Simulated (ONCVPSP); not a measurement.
# Nitrogen: generating and testing an ONCV potential

Task: generate the file, and judge it by its errors in other configurations, its logarithmic derivatives, its ghosts and its cutoff.

Method: ONCVPSP 4.0.1.1 (patched build), PBE, scalar-relativistic.

### 1 Settings

Typed settings, in words:

```json
{
  "element": "nitrogen (N, Z = 7)",
  "type": "optimised norm-conserving Vanderbilt (ONCV)",
  "frozen core": "[He]",
  "valence charge": "5",
  "reference configuration": "2s2 2p3",
  "partial waves": "2s: rc 1.00 bohr, ncon 4, nbas 8, qcut 5.6 1/bohr, 2 projectors, debl 2.7 Ha; 2p: rc 1.95 bohr, ncon 4, nbas 8, qcut 7.8 1/bohr, 2 projectors, debl 3.2 Ha; d scattering state at 0.14 Ha: rc 1.60 bohr, ncon 4, nbas 8, qcut 5.1 1/bohr, 2 projectors, debl 1 Ha",
  "local potential": "polynomial inside 1.00 bohr (lpopt 5, dvloc0 0 Ha)",
  "core correction": "Teter function, fcfact 3.25, rcfact 1.8"
}
```

The outer shells as boxes (Hund's rule for the drawing; the calculation is spin-unpolarised):

```
[He] core
2s [↑↓]
2p [↑ ][↑ ][↑ ]
```

An earlier all-electron run gives the scale for the radii.

All-electron outer shells of the reference configuration (PBE, scalar-relativistic, ld1.x):

```json
{"shell": "1s", "level (eV)": "-384.72", "outermost node (bohr)": "–", "outermost maximum (bohr)": "0.15"}
{"shell": "2s", "level (eV)": "-18.58", "outermost node (bohr)": "0.32", "outermost maximum (bohr)": "1.02"}
{"shell": "2p", "level (eV)": "-7.09", "outermost node (bohr)": "–", "outermost maximum (bohr)": "0.98"}
```

### 2 The generation run

Input file N.dat:

```
# ATOM AND REFERENCE CONFIGURATION
# atsym  z   nc   nv     iexc    psfile
  N 7.00    1    2        4      upf
#
#   n    l    f
    1    0    2.00
    2    0    2.00
    2    1    3.00
#
# PSEUDOPOTENTIAL AND OPTIMIZATION
# lmax
    2
#
#   l,   rc,      ep,       ncon, nbas, qcut
    0    1.00    0.00    4    8    5.60
    1    1.95    0.00    4    8    7.80
    2    1.60    0.14    4    8    5.10
#
# LOCAL POTENTIAL
# lloc, lpopt,  rc(5),   dvloc0
    4    5    1.00    0.00
#
# VANDERBILT-KLEINMAN-BYLANDER PROJECTORs
# l, nproj, debl
    0    2    2.70
    1    2    3.20
    2    2    1.00
#
# MODEL CORE CHARGE
# icmod, fcfact, rcfact
    3    3.25    1.80
#
# LOG DERIVATIVE ANALYSIS
# epsh1, epsh2, depsh
   -2.00    5.00    0.02
#
# OUTPUT GRID
# rlmax, drl
    6.00    0.01
#
# TEST CONFIGURATIONS
# ncnf
    4
# nvcnf
#   n    l    f
    2
    2    0    2.00
    2    1    2.00
#
    2
    2    0    2.00
    2    1    1.00
#
    2
    2    0    2.00
    2    1    0.00
#
    2
    2    0    1.00
    2    1    3.00
#
```

On the command line:

```bash
$ oncvpsp.x < N.dat > N.out
```

The output, N.out (without the consistency checks and plot data):

```text
ONCVPSP  (Optimized Norm-Conservinng Vanderbilt PSeudopotential)
scalar-relativistic version 4.0.1.1, modified

#   n    l    f        energy (Ha)
    1    0    2.00    -1.4138222E+01
    2    0    2.00    -6.8290674E-01
    2    1    3.00    -2.6054783E-01

Reference configufation results
  iterations    23
  all-electron total energy (Ha)   -5.44530351D+01

Begin loop to  construct optimized pseudo wave functions
and semi-local pseudopoentials for all angular momenta

   Wellstate for l =  0  n =  4
     eigenvalue =   2.0171
     asymptotic potential =   2.5171
     half-point radius =  3.3564

Calculating optimized projector #   1

 for l=   0

    Fraction of norm inside rc  0.332359
    Optimizing pswf for qcut=   5.60 a_B^-1,  ecut=  15.66 Ha
    Residual kinetic energy error=  8.92D-03 Ha

    Energy error per electron        Cutoff
         Ha          eV             Ha
         0.01000     0.27211       15.11
         0.00100     0.02721       90.67
         0.00010     0.00272      168.69
         0.00001     0.00027      198.67

Calculating optimized projector #   2

 for l=   0

    Fraction of norm inside rc  0.067265
    Optimizing pswf for qcut=   5.60 a_B^-1,  ecut=  15.66 Ha
    Residual kinetic energy error=  5.85D-03 Ha

    Energy error per electron        Cutoff
         Ha          eV             Ha
         0.01000     0.27211       13.18
         0.00100     0.02721       25.81
         0.00010     0.00272      120.89
         0.00001     0.00027      231.07

   Wellstate for l =  1  n =  5
     eigenvalue =   2.9395
     asymptotic potential =   3.4395
     half-point radius =  4.0373

Calculating optimized projector #   1

 for l=   1

    Fraction of norm inside rc  0.770585
    Optimizing pswf for qcut=   7.80 a_B^-1,  ecut=  30.43 Ha
    Residual kinetic energy error=  6.82D-08 Ha

    Energy error per electron        Cutoff
         Ha          eV             Ha
         0.01000     0.27211       14.13
         0.00100     0.02721       18.68
         0.00010     0.00272       22.37
         0.00001     0.00027       25.41

Calculating optimized projector #   2

 for l=   1

    Fraction of norm inside rc  0.169338
    Optimizing pswf for qcut=   7.80 a_B^-1,  ecut=  30.43 Ha
    Residual kinetic energy error=  4.48D-06 Ha

    Energy error per electron        Cutoff
         Ha          eV             Ha
         0.01000     0.27211       17.47
         0.00100     0.02721       22.32
         0.00010     0.00272       26.13
         0.00001     0.00027       29.70

   Wellstate for l =  2  n =  3
     eigenvalue =   0.1400
     asymptotic potential =   0.6400
     half-point radius = 13.8678

   Wellstate for l =  2  n =  4
     eigenvalue =   1.1400
     asymptotic potential =   1.6400
     half-point radius =  4.8520

Calculating optimized projector #   1

 for l=   2

    Fraction of norm inside rc  0.001470
    Optimizing pswf for qcut=   5.10 a_B^-1,  ecut=  13.02 Ha
    Residual kinetic energy error=  2.10D-06 Ha

    Energy error per electron        Cutoff
         Ha          eV             Ha
         0.01000     0.27211        0.39
         0.00100     0.02721        1.35
         0.00010     0.00272        4.67
         0.00001     0.00027        9.60

Calculating optimized projector #   2

 for l=   2

    Fraction of norm inside rc  0.103128
    Optimizing pswf for qcut=   5.10 a_B^-1,  ecut=  13.02 Ha
    Residual kinetic energy error=  4.03D-04 Ha

    Energy error per electron        Cutoff
         Ha          eV             Ha
         0.01000     0.27211        6.00
         0.00100     0.02721       11.05
         0.00010     0.00272       16.04
         0.00001     0.00027       44.98

Construct Vanderbilt / Kleinmman-Bylander projectors

B matrix Hermiticity error, ll=   0
   1   2   -1.2282E-04

  Orthonormal projector coefficients  1.2504E+01  4.4775E+00

B matrix Hermiticity error, ll=   1
   1   2    4.8538E-05

  Orthonormal projector coefficients -1.7255E+00 -6.8787E-01

B matrix Hermiticity error, ll=   2
   1   2    9.7502E-07

  Orthonormal projector coefficients -7.9793E+00 -1.8706E+00

Model core correction analysis
  based on d2Exc/dn_idn_j

d2excae - all-electron derivatives

   -5.195951D-02   -4.408260D-02
   -4.408555D-02   -4.150166D-02

d2excps - pseudofunction derivatives with no core correction

   -5.116480D-02   -4.581795D-02
   -4.581971D-02   -4.321225D-02

rms 2nd derivative error    1.547288E-03

rmatch, rhocmatch    0.4691    4.9072

Teter function model core charge with specified parameters

d2excps - pseudofunction derivatives with core correction

   -4.829498D-02   -4.401903D-02
   -4.402059D-02   -4.141105D-02

rms 2nd derivative error    1.833387E-03

Pseudoatom total energy   -9.619988

Diagnostic tests using Vanderbilt-Kleinman-Bylander pseudopotentials
  1 or more projectors used as specified by nproj input data

   l    rcore       rmatch      e in        delta e   norm test  slope test

   0   1.0028271   1.0332751  -0.6829067  -0.0000103   1.0000384   1.0002408
   0   1.0028271   1.0332751   2.0170933   0.0000105   1.0001952   1.0001952

   1   1.9597466   2.0192487  -0.2605478  -0.0000009   1.0000119   1.0000173
   1   1.9597466   2.0192487   2.9394522   0.0000166   1.0000390   1.0000390

   2   1.6086685   1.6575111   0.1400000   0.0000057   1.0000277   1.0000277
   2   1.6086685   1.6575111   1.1400000   0.0000143   1.0000518   1.0000518

 Testing for bound ghosts
   n   l    E NL Schr. Eq   E Basis Diag.   E Cutoff

   1   0       -0.682917       -0.644214    259.12

   2   1       -0.260549       -0.259465     78.74

 Testing for highly-localized positive-energy ghosts
       l    <radius>/rc     E Basis Diag.   E Cutoff

Test configuration 0

   n   l     f        eae           eps        diff
   1   0  2.0000  -14.13822183
   2   0  2.0000   -0.68290674   -0.68291706   -1.03D-05
   2   1  3.0000   -0.26054783   -0.26054874   -9.08D-07

    Total energies and differences
      AE_ref= -5.44530351D+01  AE_tst= -5.44530351D+01  dif=  0.00D+00
      PS_ref= -9.61998758D+00  PS_tst= -9.61998758D+00  dif= -1.60D-14
      PSP excitation error=  1.60D-14

Test configuration 1

   n   l     f        eae           eps        diff
   1   0  2.0000  -14.76144207
   2   0  2.0000   -1.19296401   -1.19197028    9.94D-04
   2   1  2.0000   -0.76027961   -0.75582340    4.46D-03

    Total energies and differences
      AE_ref= -5.44530351D+01  AE_tst= -5.39535657D+01  dif=  4.99D-01
      PS_ref= -9.61998758D+00  PS_tst= -9.12208318D+00  dif=  4.98D-01
      PSP excitation error=  1.57D-03

Test configuration 2

   n   l     f        eae           eps        diff
   1   0  2.0000  -15.57681778
   2   0  2.0000   -1.80659260   -1.79890449    7.69D-03
   2   1  1.0000   -1.37852229   -1.35813309    2.04D-02

    Total energies and differences
      AE_ref= -5.44530351D+01  AE_tst= -5.28932188D+01  dif=  1.56D+00
      PS_ref= -9.61998758D+00  PS_tst= -8.07285055D+00  dif=  1.55D+00
      PSP excitation error=  1.27D-02

Test configuration 3

   n   l     f        eae           eps        diff
   1   0  2.0000  -16.56788995
   2   0  2.0000   -2.50354763   -2.47818237    2.54D-02

    Total energies and differences
      AE_ref= -5.44530351D+01  AE_tst= -5.11629894D+01  dif=  3.29D+00
      PS_ref= -9.61998758D+00  PS_tst= -6.37883752D+00  dif=  3.24D+00
      PSP excitation error=  4.89D-02

Test configuration 4

   n   l     f        eae           eps        diff
   1   0  2.0000  -14.76836705
   2   0  1.0000   -1.19709704   -1.20076554   -3.67D-03
   2   1  3.0000   -0.76390853   -0.76478937   -8.81D-04

    Total energies and differences
      AE_ref= -5.44530351D+01  AE_tst= -5.35206244D+01  dif=  9.32D-01
      PS_ref= -9.61998758D+00  PS_tst= -8.68601929D+00  dif=  9.34D-01
      PSP excitation error= -1.56D-03
```

Run time: 4.3 s. Hardware: 1 thread of Neoverse-N1, shared host.

All-electron and pseudo partial waves u(r) = r·R(r), from the program's wave files:

```
r (bohr)    2s AE   2s PS   2p AE   2p PS
   0.098  -0.3804  0.0925  0.0704  0.0261
   0.195  -0.3020  0.1821  0.2060  0.0993
   0.292  -0.0707  0.2794  0.3491  0.2092
   0.390   0.1875  0.3883  0.4775  0.3420
   0.488   0.4166  0.4960  0.5817  0.4793
   0.585   0.5976  0.5994  0.6610  0.6040
   0.682   0.7309  0.7068  0.7180  0.7057
   0.780   0.8207  0.8063  0.7553  0.7786
   0.878   0.8725  0.8701  0.7751  0.8202
   0.975   0.8936  0.8936  0.7809  0.8337
   1.072   0.8917  0.8917  0.7758  0.8256
   1.170   0.8724  0.8724  0.7623  0.8025
   1.268   0.8409  0.8408  0.7425  0.7709
   1.365   0.8014  0.8013  0.7186  0.7361
   1.463   0.7563  0.7563  0.6913  0.7006
   1.560   0.7089  0.7089  0.6624  0.6665
   1.658   0.6600  0.6600  0.6321  0.6335
   1.755   0.6118  0.6118  0.6017  0.6020
   1.852   0.5648  0.5647  0.5713  0.5713
   1.950   0.5191  0.5190  0.5410  0.5410
   2.047   0.4760  0.4760  0.5116  0.5116
   2.145   0.4350  0.4350  0.4829  0.4829
   2.242   0.3971  0.3971  0.4555  0.4555
   2.340   0.3614  0.3614  0.4289  0.4289
   2.438   0.3284  0.3284  0.4035  0.4035
   2.535   0.2982  0.2982  0.3796  0.3796
```

Densities times 4π (e/bohr³); a dash where the program caps the true core:

```csv
r (bohr),pseudo valence,true core,model core
0.098,1.995,–,15.28
0.292,3.371,–,10.88
0.488,4.959,3.874,5.344
0.682,5.36,0.3452,1.73
0.878,4.583,0.03162,0.3145
1.072,3.163,0.003069,0.02228
1.268,1.988,0.0002994,2.069e-06
1.463,1.223,3.022e-05,0.0002738
1.658,0.755,3.134e-06,3.693e-06
1.852,0.4715,3.454e-07,1.525e-05
2.047,0.2956,0,1.188e-06
2.242,0.1866,0,1.449e-06
2.438,0.1185,0,3.498e-07
```

### 3 The configuration tests of the same run

The tests as a table, with energies relative to 2s2 2p3.

```csv
valence configuration,charge,ΔE all-electron (eV),error AE − PS (meV)
2s2 2p2,+1,13.591,+43
2s2 2p1,+2,42.445,+346
2s2 2p0,+3,89.527,+1331
2s1 2p3,+1,25.372,-42
```

### 4 Does it scatter like the atom?

Taken from the files of the generation run. The phase is arctan(r·R′/R) of the radial function R, unwrapped, with energies in Ha. A pole is an energy at which the radial function vanishes at the test radius. The pseudo phase is shifted by a multiple of π to meet the all-electron one at the reference energy. Levels narrower than the energy grid can be missing from the poles. The last column is the largest difference on the grid between −0.5 and +0.5 Ha.

| channel | radius (bohr) | reference (Ha) | poles AE | poles PS | window around the reference with phases within 0.05 rad (Ha) | largest difference near zero (rad) |
| --- | --- | --- | --- | --- | --- | --- |
| s | 1.01 | -0.68 | 4.67 | 4.67 | the whole range | 0.000 |
| p | 1.98 | -0.26 | 0.12, 4.09 | 0.12, 4.10 | the whole range | 0.001 |
| d | 1.63 | 0.14 | 4.08 | 4.06 | the whole range | 0.000 |

Phases (rad) along the scan:

```csv
E (Ha),p AE,p PS,d AE,d PS
-1.98,1.205,1.205,1.217,1.217
-1.62,1.137,1.138,1.185,1.184
-1.26,1.017,1.018,1.143,1.143
-0.90,0.734,0.735,1.087,1.087
-0.54,-0.234,-0.234,1.011,1.011
-0.18,-1.270,-1.270,0.900,0.900
0.18,-1.609,-1.608,0.727,0.727
0.54,-1.814,-1.813,0.445,0.445
0.90,-2.063,-2.061,0.007,0.007
1.26,-2.584,-2.579,-0.493,-0.493
1.62,-3.571,-3.566,-0.872,-0.872
1.98,-4.155,-4.154,-1.107,-1.107
2.34,-4.389,-4.388,-1.256,-1.256
2.70,-4.508,-4.508,-1.356,-1.356
3.06,-4.583,-4.583,-1.429,-1.429
3.42,-4.636,-4.636,-1.486,-1.487
3.78,-4.679,-4.679,-1.534,-1.536
4.14,-4.717,-4.716,-1.577,-1.580
4.50,-4.753,-4.751,-1.619,-1.623
4.86,-4.792,-4.788,-1.662,-1.669
```

### 5 Convergence and ghost test

From the same output: the cutoffs (Ha) at which the residual kinetic energy of the hardest occupied pseudo-wave falls to 1 and 0.1 mHa per electron are 91 Ha and 169 Ha.

The program's own ghost test: no bound ghost flagged; no localised positive-energy state flagged.

Cutoff (Ha) at which the first wave of each channel reaches a given error (Ha per electron):

| error | s | p | d |
| --- | --- | --- | --- |
| 1.0e-02 | 15.1 | 14.1 | 0.4 |
| 3.2e-03 | 34.8 | 16.6 | 0.7 |
| 1.0e-03 | 90.7 | 18.7 | 1.3 |
| 3.2e-04 | 152.3 | 20.7 | 2.7 |
| 1.0e-04 | 168.7 | 22.4 | 4.7 |
| 3.2e-05 | 181.3 | 24.0 | 7.1 |
| 1.0e-05 | 198.7 | 25.4 | 9.6 |

### 6 What came out

| quantity | value |
| --- | --- |
| cutoffs for 1 and 0.1 mHa per electron, occupied waves | 91 Ha and 169 Ha |
| bound ghosts | none found |
| GHOST(+) flags | none at low energy |
| largest test error (AE − PS) | +1331 meV, for 2s2 2p0 |
| largest phase difference near zero energy, channels read | 0.001 rad |
| rms error of d²Exc/dn², without and with the model core | 1.55 and 1.83 mHa |

**Reading.** By total energies transferability is poor: the largest error is 1331 meV on 89.5 eV, for 2s2 2p0. That test lies far up in energy; among those under 40 eV, nearer to bonding, the largest error is 43 meV. It counts as very hard, with 91 Ha needed at the looser tolerance. At the looser tolerance the 2s wave is the slowest; 2p needs 19 Ha. No bound ghost shows below the valence levels. Near zero energy the phases of the channels with partial waves agree within 0.001 rad. All of this concerns the isolated atom, not yet a solid.
